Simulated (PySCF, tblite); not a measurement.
# C₇H₈N₂: open-shell or spin-flip excitations

Aim: compute the open-shell or spin-flip excitations of C₇H₈N₂ (`[H]/N=C(/C)C(C)=C=CC#N`).

Programs: tblite 0.8.0 and PySCF 2.14.0, with routines of our own; each step states its level. All values are computed. Atoms count from 0.

## 1. The starting structure

17 atoms, charge 0, multiplicity 1; geometry from: force field or distance geometry start.

## 2. Geometry optimisation with GFN2-xTB, one coordinate held

Job settings and geometry (Å):

```
{"job": {"kind": "relax", "xc": "GFN2-xTB", "basis": "xTB"}, "charge": 0, "multiplicity": 1}
C     -2.493400    -0.271000     0.368300
C     -1.123700    -0.762600     0.010500
N     -1.000300    -1.994700    -0.382600
C      0.037500     0.183400     0.153000
C     -0.233800     1.644100     0.055900
C      1.233100    -0.312300     0.327600
C      2.434500    -0.784900     0.506400
C      3.561300     0.007600     0.163200
N      4.484000     0.641400    -0.123100
H     -2.944000     0.221900    -0.499800
H     -2.466700     0.433000     1.203700
H     -3.144700    -1.111400     0.659900
H     -0.404300    -2.058100    -1.194900
H     -0.982500     1.852800    -0.720000
H     -0.587800     2.052600     1.007500
H      0.670200     2.196700    -0.219200
H      2.593400    -1.762700     0.948800
```

Launch:

```sh
$ OMP_NUM_THREADS=1 python excited_run.py task.json out
```

One launch serves the whole session: the jobs run in the order shown.

The program printed:

```text
step      E/eV     max force
  0    -672.65104    2.408
  1    -672.74893    2.225
  2    -672.80785    2.209
  3    -672.88832    2.509
  4    -672.98760    2.087
  5    -673.07398    2.013
  6    -673.10995    1.891
  7    -673.17547    1.776
  8    -673.22347    1.736
  9    -673.26215    1.714
 10    -673.29782    1.685
 11    -673.32767    1.711
 12    -673.36618    1.774
 13    -673.42694    1.862
 14    -673.49387    1.832
 15    -673.55796    1.699
 16    -673.59609    1.630
 17    -673.62347    1.600
 18    -673.63591    1.691
 19    -673.66720    1.556
 20    -673.68208    1.596
 21    -673.69756    1.661
 22    -673.71171    1.718
 23    -673.72315    1.752
 24    -673.73154    1.772
 25    -673.73975    1.791
 26    -673.74814    1.807
 27    -673.76072    1.821
 28    -673.77305    1.832
 29    -673.78223    1.844
 30    -673.79041    1.844
 31    -673.79546    1.838
 32    -673.79793    1.842
 33    -673.80145    1.840
 34    -673.80421    1.847
 35    -673.80808    1.859
 36    -673.80985    1.855
 37    -673.81303    1.838
 38    -673.81560    1.818
 39    -673.81849    1.802
 40    -673.82169    1.796
 41    -673.82524    1.806
 42    -673.82876    1.830
 43    -673.83265    1.862
 44    -673.83718    1.892
 45    -673.84181    1.908
 46    -673.84565    1.903
 47    -673.84866    1.887
 48    -673.85175    1.870
 49    -673.85584    1.860
 50    -673.86038    1.864
 51    -673.86415    1.889
 52    -673.86701    1.922
 53    -673.86965    1.954
 54    -673.87231    1.978
 55    -673.87425    1.981
 56    -673.87477    1.977
 57    -673.87622    1.960
 58    -673.87673    1.950
 59    -673.87742    1.935
 60    -673.87794    1.933
 61    -673.87850    1.941
 62    -673.87890    1.949
 63    -673.87911    1.953
 64    -673.87930    1.952
 65    -673.87941    1.949
 66    -673.87956    1.943
 67    -673.87975    1.936
 68    -673.87997    1.930
 69    -673.88018    1.927
 70    -673.88040    1.926
 71    -673.88065    1.928
 72    -673.88091    1.929
 73    -673.88110    1.930
 74    -673.88122    1.929
 75    -673.88131    1.928
 76    -673.88141    1.927
 77    -673.88153    1.926
 78    -673.88166    1.926
 79    -673.88180    1.928
 80    -673.88196    1.931
 81    -673.88213    1.935
 82    -673.88229    1.939
 83    -673.88243    1.941
 84    -673.88258    1.942
 85    -673.88276    1.944
 86    -673.88296    1.945
 87    -673.88314    1.946
 88    -673.88331    1.944
 89    -673.88346    1.942
 90    -673.88363    1.939
 91    -673.88378    1.938
 92    -673.88389    1.938
 93    -673.88397    1.939
 94    -673.88402    1.941
 95    -673.88407    1.942
 96    -673.88412    1.944
 97    -673.88418    1.944
 98    -673.88424    1.943
 99    -673.88430    1.942
100    -673.88435    1.941
101    -673.88440    1.940
102    -673.88444    1.939
103    -673.88447    1.939
104    -673.88450    1.938
105    -673.88453    1.936
106    -673.88455    1.935
107    -673.88457    1.935
108    -673.88460    1.935
109    -673.88463    1.934
110    -673.88467    1.933
111    -673.88470    1.933
112    -673.88474    1.931
113    -673.88481    1.930
114    -673.88493    1.926
115    -673.88511    1.925
116    -673.88526    1.925
117    -673.88534    1.928
118    -673.88539    1.932
119    -673.88544    1.936
120    -673.88548    1.941
121    -673.88550    1.943
```

One coordinate is held by a constraint (a dihedral, as typed in the start), so the force along it need not vanish.

The steps of the relaxation: (not every step is listed)

| step | energy from step 0 (eV) | largest force (eV/Å) |
| --- | --- | --- |
| 0 | 0.0000 | 2.4079 |
| 1 | -0.0979 | 2.2249 |
| 2 | -0.1568 | 2.2088 |
| 3 | -0.2373 | 2.5088 |
| 4 | -0.3366 | 2.0869 |
| 5 | -0.4229 | 2.0126 |
| 6 | -0.4589 | 1.8911 |
| 7 | -0.5244 | 1.7761 |
| 8 | -0.5724 | 1.7363 |
| 18 | -0.9849 | 1.6915 |
| 28 | -1.1220 | 1.8319 |
| 38 | -1.1646 | 1.8182 |
| 48 | -1.2007 | 1.8699 |
| 58 | -1.2257 | 1.9504 |
| 68 | -1.2289 | 1.9299 |
| 78 | -1.2306 | 1.9264 |
| 88 | -1.2323 | 1.9443 |
| 98 | -1.2332 | 1.9432 |
| 108 | -1.2336 | 1.9345 |
| 116 | -1.2342 | 1.9248 |
| 117 | -1.2343 | 1.9277 |
| 118 | -1.2344 | 1.9318 |
| 119 | -1.2344 | 1.9359 |
| 120 | -1.2344 | 1.9410 |
| 121 | -1.2345 | 1.9425 |

Bonds that changed most:

| bond | before (Å) | after (Å) | change (Å) |
| --- | --- | --- | --- |
| C1–N2 | 1.299 | 1.261 | -0.038 |
| C0–H11 | 1.102 | 1.086 | -0.017 |
| C3–C4 | 1.489 | 1.503 | +0.014 |
| C6–C7 | 1.420 | 1.410 | -0.010 |
| C4–H13 | 1.098 | 1.089 | -0.009 |
| C7–N8 | 1.155 | 1.146 | -0.009 |
| C1–C3 | 1.505 | 1.496 | -0.009 |
| C4–H15 | 1.095 | 1.087 | -0.007 |

The end geometry stands in the next job.

## 3. Open-shell or spin-flip excitations: collinear spin-flip TDA PBE50/def2-SVP

Job settings and geometry (Å):

```
{"job": {"kind": "uabs", "xc": "PBE50", "basis": "def2-SVP", "nstates": 8, "spin_flip": true, "ref_mult": 3}, "charge": 0, "multiplicity": 1}
C     -2.430264    -0.340189     0.153830
C     -0.996390    -0.739787    -0.014273
N     -0.731599    -1.925020    -0.353702
C      0.016566     0.323079     0.270570
C     -0.408871     1.762529     0.354086
C      1.251460    -0.032760     0.484157
C      2.468551    -0.462607     0.689713
C      3.407554    -0.542827    -0.358674
N      4.174685    -0.611392    -1.207784
H     -2.660781     0.366383    -0.641148
H     -2.638704     0.134641     1.110968
H     -3.056674    -1.219710     0.039603
H     -0.054038    -2.147187    -1.063902
H     -0.892033     2.064408    -0.573775
H     -1.111367     1.907634     1.172708
H      0.454613     2.402042     0.521050
H      2.821802    -0.760996     1.669452
```

Level: collinear spin-flip TDA PBE50/def2-SVP, vertical, gas phase, core orbitals frozen in the response.

The program printed:

```text
coarse grid: 14688 points
cycle   1  E = -380.0282031102  dE =  1.696e+00  |g| = 3.474e-01  |ddm| = 3.447e+00
cycle   2  E = -380.0050638285  dE =  2.314e-02  |g| = 5.018e-01  |ddm| = 7.571e-01
cycle   3  E = -380.1179269030  dE = -1.129e-01  |g| = 6.880e-02  |ddm| = 4.322e-01
cycle   4  E = -380.1234555721  dE = -5.529e-03  |g| = 4.672e-02  |ddm| = 1.871e-01
cycle   5  E = -380.1259451796  dE = -2.490e-03  |g| = 2.044e-02  |ddm| = 1.058e-01
cycle   6  E = -380.1270046462  dE = -1.059e-03  |g| = 1.030e-02  |ddm| = 8.365e-02
cycle   7  E = -380.1273623545  dE = -3.577e-04  |g| = 5.249e-03  |ddm| = 5.735e-02
cycle   8  E = -380.1274466767  dE = -8.432e-05  |g| = 2.861e-03  |ddm| = 2.741e-02
cycle   9  E = -380.1274717967  dE = -2.512e-05  |g| = 1.705e-03  |ddm| = 1.223e-02
cycle  10  E = -380.1274845224  dE = -1.273e-05  |g| = 1.320e-03  |ddm| = 7.835e-03
cycle  11  E = -380.1274913175  dE = -6.795e-06  |g| = 9.344e-04  |ddm| = 5.211e-03
final grid: 143416 points
cycle  12  E = -380.1592922235  dE = -2.461e-05  |g| = 2.775e-03  |ddm| = 2.027e-02
cycle  13  E = -380.1592956140  dE = -3.391e-06  |g| = 2.213e-03  |ddm| = 6.020e-03
cycle  14  E = -380.1592983259  dE = -2.712e-06  |g| = 8.145e-04  |ddm| = 2.396e-03
cycle  15  E = -380.1592990504  dE = -7.245e-07  |g| = 5.027e-04  |ddm| = 9.980e-04
cycle  16  E = -380.1593003231  dE = -1.273e-06  |g| = 3.501e-04  |ddm| = 2.228e-03
cycle  17  E = -380.1593013468  dE = -1.024e-06  |g| = 2.098e-04  |ddm| = 2.966e-03
cycle  18  E = -380.1593016220  dE = -2.753e-07  |g| = 9.372e-05  |ddm| = 2.039e-03
cycle  19  E = -380.1593016382  dE = -1.621e-08  |g| = 3.073e-05  |ddm| = 4.313e-04
cycle  20  E = -380.1593016408  dE = -2.630e-09  |g| = 1.785e-05  |ddm| = 1.313e-04
cycle  21  E = -380.1593016415  dE = -7.019e-10  |g| = 1.191e-05  |ddm| = 5.368e-05
converged SCF energy = -380.1593016415

<S^2> of the reference = 2.0420 (exact 2.0000)

Spin-flip excitations, energies against the reference
state   eV       nm        f      <S^2>   main configurations
  1  -2.0033        -   0.00000   0.114   Ha->Lb 0.92
  2   0.9810    415.5   0.00229   1.851   Ha->L+2b 0.36, Ha->L+1b 0.35, H-4a->Lb 0.10
  3   1.5385    350.1   0.00353   0.431   H-4a->Lb 0.59
  4   2.3915    282.1   0.00108   1.096   Ha->L+1b 0.49, Ha->L+2b 0.43
  5   3.2607    235.5   0.19942   0.893   H-2a->Lb 0.50, H-7a->Lb 0.21
  6   3.8174    213.0   0.00305   1.054   Ha->L+4b 0.31, Ha->L+5b 0.13, H-2a->L+2b 0.09, H-2a->L+1b 0.09
  7   4.0322    205.4   0.00448   1.104   H-1a->Lb 0.80
  8   4.5805    188.3   0.00022   1.975   H-1a->L+1b 0.61, H-1a->L+2b 0.29
```

It took 48 s on 1 thread of Arm Neoverse N1, shared host; peak memory 0.59 GiB.

The ⟨S²⟩ below is that of the reference state, of multiplicity 3.

Key values:

| quantity | value |
| --- | --- |
| low spin less high spin | -2.984 eV |
| ⟨S²⟩ | 2.042 |

Löwdin spin populations of the reference state:

C0 0.04; C1 0.55; N2 1.01; C3 -0.07; C4 0.01; C5 0.39; C6 -0.05; C7 0.03; N8 -0.02; H9 0.03; H10 0.02; H11 0.00; H12 0.04; H13 -0.01; H14 -0.01; H15 0.00; H16 0.03

## 4. Outcome

| quantity | value |
| --- | --- |
| low spin less high spin (step 3, collinear spin-flip TDA PBE50/def2-SVP) | -2.984 eV |

In words: The values above hold for this geometry and these levels alone.
